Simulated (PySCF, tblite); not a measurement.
**C7H12BFO: geometry, infrared bands and NMR shifts**

What infrared bands and NMR shifts should C7H12BFO (`C=C(F)OBC1CCCC1`) show?

Computed with tblite 0.8.0 and PySCF 2.14.0, with density-fitted response routines of our own, on a single molecule in the gas phase. Atoms count from 0, in the outputs and in this text.

## (1) The molecule as given

22 atoms, charge 0, multiplicity 1; geometry from: force field or distance geometry start.

Bonds of the start (Å): C0–C1 1.34, C1–F2 1.36, C1–O3 1.39, O3–B4 1.48, B4–C5 1.60, C5–C6 1.52, C6–C7 1.52, C7–C8 1.53, C8–C9 1.52, C9–C5 1.52, C0–H10 1.09, C0–H11 1.07, B4–H12 1.18, C5–H13 1.11, C6–H14 1.12, C6–H15 1.12, C7–H16 1.11, C7–H17 1.11, C8–H18 1.10, C8–H19 1.11, C9–H20 1.12, C9–H21 1.11.

## (2) Optimising the geometry with GFN2-xTB

The job: settings as JSON, then the geometry in Å.

```
{"job": {"kind": "relax", "xc": "GFN2-xTB", "basis": "xTB"}, "charge": 0, "multiplicity": 1}
C      4.095000    -0.662400     0.121900
C      3.230200     0.361900     0.154400
F      3.723600     1.623500     0.233800
O      1.861500     0.116300     0.130500
B      0.846600     1.195600     0.189700
C     -0.718100     0.842600     0.147600
C     -1.145900    -0.039000     1.306600
C     -2.394100    -0.753800     0.826200
C     -2.380800    -0.687400    -0.704500
C     -1.127900     0.073900    -1.093900
H      3.720000    -1.679600     0.068100
H      5.149800    -0.483200     0.143400
H      1.178300     2.330800     0.250600
H     -1.284500     1.794400     0.188400
H     -1.358000     0.569100     2.223500
H     -0.369500    -0.800500     1.558600
H     -2.406700    -1.811700     1.172000
H     -3.306900    -0.251900     1.216500
H     -2.386300    -1.698900    -1.147400
H     -3.278700    -0.133700    -1.059600
H     -1.318300     0.769800    -1.946100
H     -0.339800    -0.656100    -1.390700
```

Started as:

```
$ OMP_NUM_THREADS=1 python probes_run.py task.json out
```

This one command runs all jobs of the session in turn.

What it wrote:

```text
step      E/eV     max force
  0    -847.61407    3.164
  1    -847.92368    1.748
  2    -848.02648    0.983
  3    -848.05831    0.538
  4    -848.07781    0.397
  5    -848.09293    0.424
  6    -848.10806    0.254
  7    -848.11701    0.230
  8    -848.12321    0.180
  9    -848.12785    0.162
 10    -848.13245    0.161
 11    -848.13721    0.162
 12    -848.14213    0.190
 13    -848.14714    0.172
 14    -848.15199    0.157
 15    -848.15639    0.174
 16    -848.16072    0.187
 17    -848.16523    0.163
 18    -848.16946    0.163
 19    -848.17296    0.170
 20    -848.17577    0.122
 21    -848.17823    0.118
 22    -848.18078    0.141
 23    -848.18339    0.125
 24    -848.18577    0.116
 25    -848.18786    0.131
 26    -848.18975    0.112
 27    -848.19137    0.089
 28    -848.19257    0.066
 29    -848.19343    0.066
 30    -848.19414    0.063
 31    -848.19476    0.055
 32    -848.19526    0.049
 33    -848.19561    0.046
 34    -848.19587    0.036
 35    -848.19613    0.039
 36    -848.19641    0.038
 37    -848.19670    0.040
 38    -848.19692    0.032
 39    -848.19706    0.023
 40    -848.19714    0.017
 41    -848.19719    0.015
 42    -848.19722    0.011
 43    -848.19724    0.009
```

Step by step: (not every step is listed)

| step | energy from step 0 (eV) | largest force (eV/Å) |
| --- | --- | --- |
| 0 | 0.0000 | 3.1636 |
| 1 | -0.3096 | 1.7478 |
| 2 | -0.4124 | 0.9829 |
| 3 | -0.4442 | 0.5381 |
| 4 | -0.4637 | 0.3973 |
| 5 | -0.4789 | 0.4243 |
| 6 | -0.4940 | 0.2543 |
| 7 | -0.5029 | 0.2301 |
| 8 | -0.5091 | 0.1801 |
| 11 | -0.5231 | 0.1619 |
| 14 | -0.5379 | 0.1567 |
| 17 | -0.5512 | 0.1626 |
| 20 | -0.5617 | 0.1222 |
| 23 | -0.5693 | 0.1246 |
| 26 | -0.5757 | 0.1122 |
| 29 | -0.5794 | 0.0663 |
| 32 | -0.5812 | 0.0485 |
| 35 | -0.5821 | 0.0390 |
| 38 | -0.5829 | 0.0323 |
| 39 | -0.5830 | 0.0230 |
| 40 | -0.5831 | 0.0172 |
| 41 | -0.5831 | 0.0149 |
| 42 | -0.5832 | 0.0114 |
| 43 | -0.5832 | 0.0090 |

Close pairs (by a distance rule), those that changed most:

| bond | before (Å) | after (Å) | change (Å) |
| --- | --- | --- | --- |
| O3–B4 | 1.483 | 1.350 | -0.132 |
| C1–O3 | 1.391 | 1.325 | -0.065 |
| C6–H14 | 1.120 | 1.090 | -0.031 |
| C9–H20 | 1.117 | 1.090 | -0.027 |
| C6–H15 | 1.116 | 1.091 | -0.026 |
| C9–H21 | 1.114 | 1.091 | -0.024 |
| C7–H16 | 1.113 | 1.089 | -0.024 |
| C8–H19 | 1.113 | 1.090 | -0.023 |

The end geometry stands in the next job.

## (3) Infrared spectrum with GFN2-xTB

The job: settings as JSON, then the geometry in Å.

```
{"job": {"kind": "ir", "xc": "GFN2-xTB", "basis": "xTB"}, "charge": 0, "multiplicity": 1}
C      3.904618    -0.659692     0.118622
C      3.086613     0.378466     0.161963
F      3.592426     1.632598     0.229092
O      1.763177     0.307832     0.145081
B      0.859100     1.309770     0.191521
C     -0.662446     0.853132     0.152390
C     -1.049555    -0.106888     1.290615
C     -2.368555    -0.738583     0.830748
C     -2.354150    -0.664036    -0.706793
C     -1.025770     0.004784    -1.078323
H      3.512517    -1.656026     0.065215
H      4.967553    -0.519278     0.136314
H      1.190952     2.438094     0.258585
H     -1.344144     1.708296     0.185872
H     -1.146493     0.405740     2.247106
H     -0.279714    -0.873218     1.388439
H     -2.457540    -1.764709     1.185779
H     -3.213354    -0.176754     1.229706
H     -2.438130    -1.650617    -1.161184
H     -3.190413    -0.063301    -1.065119
H     -1.102695     0.604621    -1.984602
H     -0.254408    -0.750845    -1.231487
```

What it wrote:

```text
mode    cm-1     km/mol
  1     -16.7      0.38
  2      35.4      0.37
  3      44.5      1.05
  4      74.6      0.11
  5      95.2      0.24
  6     174.2      0.51
  7     214.7      0.11
  8     229.4      0.88
  9     388.5      1.68
 10     490.2      3.88
 11     514.2     18.06
 12     588.2     13.71
 13     620.8      0.01
 14     627.5      5.34
 15     706.0      2.21
 16     769.7     85.54
 17     791.7      5.64
 18     835.6     35.31
 19     842.8      6.11
 20     846.0      0.56
 21     888.8     45.79
 22     919.7     15.73
 23     960.9      3.27
 24     980.8      3.28
 25     998.4      0.78
 26    1009.0      2.46
 27    1031.7      6.97
 28    1101.4      6.05
 29    1102.4    100.94
 30    1120.1      1.28
 31    1158.5     31.94
 32    1188.0      2.25
 33    1188.4    121.06
 34    1206.0     14.20
 35    1217.3      1.38
 36    1267.1    172.39
 37    1268.9      2.18
 38    1283.5    393.75
 39    1307.9      0.33
 40    1313.1      0.00
 41    1324.0      0.06
 42    1335.4      9.45
 43    1357.3     49.04
 44    1481.3      0.01
 45    1492.5      0.06
 46    1494.5      0.00
 47    1513.6      0.05
 48    1719.6    187.03
 49    2572.3    147.14
 50    2947.6     37.15
 51    2973.5      1.08
 52    2983.1      9.62
 53    2988.3      4.07
 54    2998.1      3.06
 55    3001.0     46.43
 56    3004.0    162.49
 57    3006.5    115.18
 58    3011.1     47.62
 59    3152.9      2.14
 60    3197.2      6.03
```

Which atoms move in the most intense modes:

| cm⁻¹ | km/mol | atoms |
| --- | --- | --- |
| 1102 | 100.9 | H12 51 %, O3 18 %, B4 11 % |
| 1188 | 121.1 | C1 44 % |
| 1267 | 172.4 | H13 21 %, B4 11 %, C5 11 % |
| 1284 | 393.8 | B4 30 %, O3 23 %, H13 13 % |
| 1720 | 187.0 | C1 58 %, C0 37 % |
| 2572 | 147.1 | H12 92 % |
| 3004 | 162.5 | H19 16 %, H20 16 %, H17 15 %, H14 13 % |
| 3006 | 115.2 | H14 23 %, H20 21 %, H18 14 %, H16 12 % |

## (4) Shielding tensors: PBE0/pcSseg-1

Same as in step 3 but for these lines:

```diff
@@ -1,2 +1,2 @@
-{"job": {"kind": "ir", "xc": "GFN2-xTB", "basis": "xTB"}, "charge": 0, "multiplicity": 1}
+{"job": {"kind": "nmr", "xc": "PBE0", "basis": "pcSseg-1"}, "charge": 0, "multiplicity": 1}
 C      3.904618    -0.659692     0.118622
```

Method: GIAO PBE0/pcSseg-1 NMR shielding, non-relativistic, gas phase.

What it wrote:

```text
coarse grid: 18304 points
cycle   1  E = -473.1076605955  dE =  1.420e+00  |g| = 7.810e-01  |ddm| = 4.124e+00
cycle   2  E = -473.0096944237  dE =  9.797e-02  |g| = 1.068e+00  |ddm| = 1.150e+00
cycle   3  E = -473.2300198909  dE = -2.203e-01  |g| = 7.645e-02  |ddm| = 6.967e-01
cycle   4  E = -473.2311031165  dE = -1.083e-03  |g| = 4.416e-02  |ddm| = 1.052e-01
cycle   5  E = -473.2315159096  dE = -4.128e-04  |g| = 1.261e-02  |ddm| = 4.042e-02
cycle   6  E = -473.2315482430  dE = -3.233e-05  |g| = 3.412e-03  |ddm| = 1.021e-02
cycle   7  E = -473.2315505824  dE = -2.339e-06  |g| = 9.031e-04  |ddm| = 2.567e-03
final grid: 176944 points
cycle   8  E = -473.3069013270  dE = -6.336e-05  |g| = 1.198e-02  |ddm| = 3.681e-02
cycle   9  E = -473.3068746016  dE =  2.673e-05  |g| = 1.670e-02  |ddm| = 2.071e-02
cycle  10  E = -473.3069336308  dE = -5.903e-05  |g| = 1.374e-03  |ddm| = 1.186e-02
cycle  11  E = -473.3069340182  dE = -3.874e-07  |g| = 4.788e-04  |ddm| = 1.451e-03
cycle  12  E = -473.3069340636  dE = -4.539e-08  |g| = 1.204e-04  |ddm| = 3.898e-04
cycle  13  E = -473.3069340666  dE = -2.977e-09  |g| = 2.855e-05  |ddm| = 9.900e-05
cycle  14  E = -473.3069340668  dE = -1.555e-10  |g| = 9.258e-06  |ddm| = 2.726e-05
converged SCF energy = -473.3069340668

GIAO shielding tensors (ppm)
atom      isotropic    diamagn.    paramagn.     s11        s22        s33       span
  0 C      112.359     253.542    -141.184     44.031    129.436    163.609    119.578
  1 C       16.601     248.099    -231.498    -87.355     55.843     81.314    168.669
  2 F      256.114     474.293    -218.179    167.621    281.826    318.895    151.274
  3 O       91.357     401.862    -310.505    -51.093     61.919    263.244    314.337
  4 B       49.594     192.837    -143.242    -20.574     62.378    106.980    127.554
  5 C      149.096     254.380    -105.284    119.484    162.225    165.580     46.096
  6 C      153.462     248.513     -95.052    126.981    160.516    172.888     45.907
  7 C      159.063     249.044     -89.980    128.753    171.070    177.367     48.614
  8 C      159.033     248.963     -89.930    128.747    171.008    177.344     48.597
  9 C      153.460     248.365     -94.905    126.903    160.629    172.848     45.945
 10 H       27.658      31.902      -4.244     24.862     26.945     31.166      6.304
 11 H       27.578      25.764       1.814     24.905     26.428     31.402      6.497
 12 H       25.668      31.189      -5.521     23.667     23.874     29.464      5.798
 13 H       30.285      34.276      -3.991     26.619     27.432     36.804     10.185
 14 H       29.986      31.578      -1.593     25.069     28.049     36.839     11.771
 15 H       30.282      33.348      -3.066     24.664     29.735     36.446     11.781
 16 H       29.830      29.908      -0.078     24.970     27.516     37.003     12.033
 17 H       30.083      29.968       0.115     24.669     27.959     37.620     12.951
 18 H       29.830      30.098      -0.268     24.972     27.513     37.003     12.031
 19 H       30.085      30.139      -0.055     24.677     27.959     37.618     12.941
 20 H       29.991      31.944      -1.953     25.074     28.052     36.846     11.772
 21 H       30.269      33.587      -3.317     24.647     29.720     36.441     11.794
```

It took 97 s on 1 thread of AMD EPYC, shared host; peak memory 1.1 GiB.

Shifts follow as δ = σ(reference) − σ, with reference shieldings (ppm) from runs at the same level and on the same kind of geometry: 1H TMS 31.72, 13C TMS 186.9, 19F CFCl3 170.9, 17O H2O 336.1, 11B BF3·OEt2 100.1. The references are single molecules in the gas phase, so shifts against H2O, NH3, PH3, H3PO4 or CFCl3 are not on the usual liquid scales and can be off by tens of ppm. Atoms listed in one row are averaged.

| atoms | environment | σ (ppm) | δ (ppm) | δ scaled to CDCl3 |
| --- | --- | --- | --- | --- |
| C1 | alkene carbon bearing oxygen | 16.6 | 170.3 | 164.3 |
| C0 | β carbon of an enol-ether or enamine type C=C | 112.4 | 74.6 | 70.9 |
| C5 | sp3 CH bonded to B | 149.1 | 37.8 | 35.0 |
| C6, C9 | sp3 CH2 in a ring | 153.5 | 33.5 | 30.7 |
| C7, C8 | sp3 CH2 in a ring | 159.0 | 27.9 | 25.3 |
| H12 | hydrogen on a boron bonded to C, O | 25.67 | 6.05 | – |
| H11 | hydrogen on a β carbon of an enol-ether or enamine type C=C | 27.58 | 4.14 | 4.01 |
| H10 | hydrogen on a β carbon of an enol-ether or enamine type C=C | 27.66 | 4.06 | 3.93 |
| H16, H18 | hydrogen on an sp3 CH2 in a ring | 29.83 | 1.89 | 1.88 |
| H14, H20 | hydrogen on an sp3 CH2 in a ring | 29.99 | 1.73 | 1.74 |
| H17, H19 | hydrogen on an sp3 CH2 in a ring | 30.08 | 1.63 | 1.65 |
| H15, H21 | hydrogen on an sp3 CH2 in a ring | 30.28 | 1.44 | 1.46 |
| H13 | hydrogen on an sp3 CH bonded to B | 30.28 | 1.43 | 1.46 |
| F2 | vinylic fluorine | 256.1 | -85.2 | – |
| O3 | oxygen bonded to C, B | 91.4 | 244.7 | – |
| B4 | boron bonded to C, O, H | 49.6 | 50.5 | – |

The scaled column applies a straight-line fit of computed shieldings to shifts measured in CDCl3, and one for carbons that bear F (root-mean-square error 0.16 ppm for H, 1.9 ppm for C).

The run also stored atomic charges by several schemes (e):

| atoms | Mulliken | IAO | Hirshfeld | ESP fit |
| --- | --- | --- | --- | --- |
| C0 | -0.21 | -0.42 | -0.15 | -0.79 |
| C1 | 0.43 | 0.47 | 0.17 | 0.55 |
| F2 | -0.28 | -0.27 | -0.08 | -0.19 |
| O3 | -0.45 | -0.32 | -0.11 | -0.28 |
| B4 | 0.47 | 0.28 | 0.20 | 0.27 |
| C5 | -0.47 | -0.26 | -0.10 | 0.04 |
| C6, C9 | -0.20 | -0.25 | -0.07 | 0.07 |
| C7, C8 | -0.21 | -0.27 | -0.07 | -0.07 |

Mayer bond orders: C0–C1 1.86, C1–F2 0.94, C1–O3 1.02, O3–B4 1.10, B4–C5 0.94, C5–C6 1.01, C6–C7 1.04, C7–C8 1.03, C8–C9 1.04, C9–C5 1.01.

Ring of atoms C5, C6, C7, C8, C9: NICS(0) -6.1, NICS(1) -4.2, NICS(1)zz -5.0 ppm (means of both faces).

## (5) What came out

```
                                                               quantity                                               value
                              strongest single infrared mode (GFN2-xTB)                               1284 cm⁻¹, 394 km/mol
                                           zero-point energy (GFN2-xTB)                                      112.9 kcal/mol
13C shifts against TMS (PBE0/pcSseg-1, means over atoms taken as alike)                   170.3, 74.6, 37.8, 33.5, 27.9 ppm
 1H shifts against TMS (PBE0/pcSseg-1, means over atoms taken as alike)  6.05, 4.14, 4.06, 1.89, 1.73, 1.63, 1.44, 1.43 ppm
                               19F shifts against CFCl3 (PBE0/pcSseg-1)                                           -85.2 ppm
                                 17O shifts against H2O (PBE0/pcSseg-1)                                           244.7 ppm
                            11B shifts against BF3·OEt2 (PBE0/pcSseg-1)                                            50.5 ppm
```

In words: Relaxing lowered the energy by 0.583 eV in 43 steps; the close pair that moved most is O3–B4, from 1.483 to 1.350 Å. The lowest mode is slightly imaginary (17i cm⁻¹), a soft motion within the noise of the Hessian, so the minimum is not strictly shown. The strongest single mode, at 1284 cm⁻¹, is spread over many atoms; the largest shares are those of B4, O3. Unscaled tight-binding wavenumbers are off by several per cent, some by more. Its intensities can rank the bands wrongly. C1 (alkene carbon bearing oxygen) lies farthest downfield among carbon, at 170.3 ppm; an sp2 carbon further deshielded by the attached heteroatom. At PBE0/pcSseg-1: The widest tensor belongs to O3: span 314 ppm, with a paramagnetic part of -311 ppm.
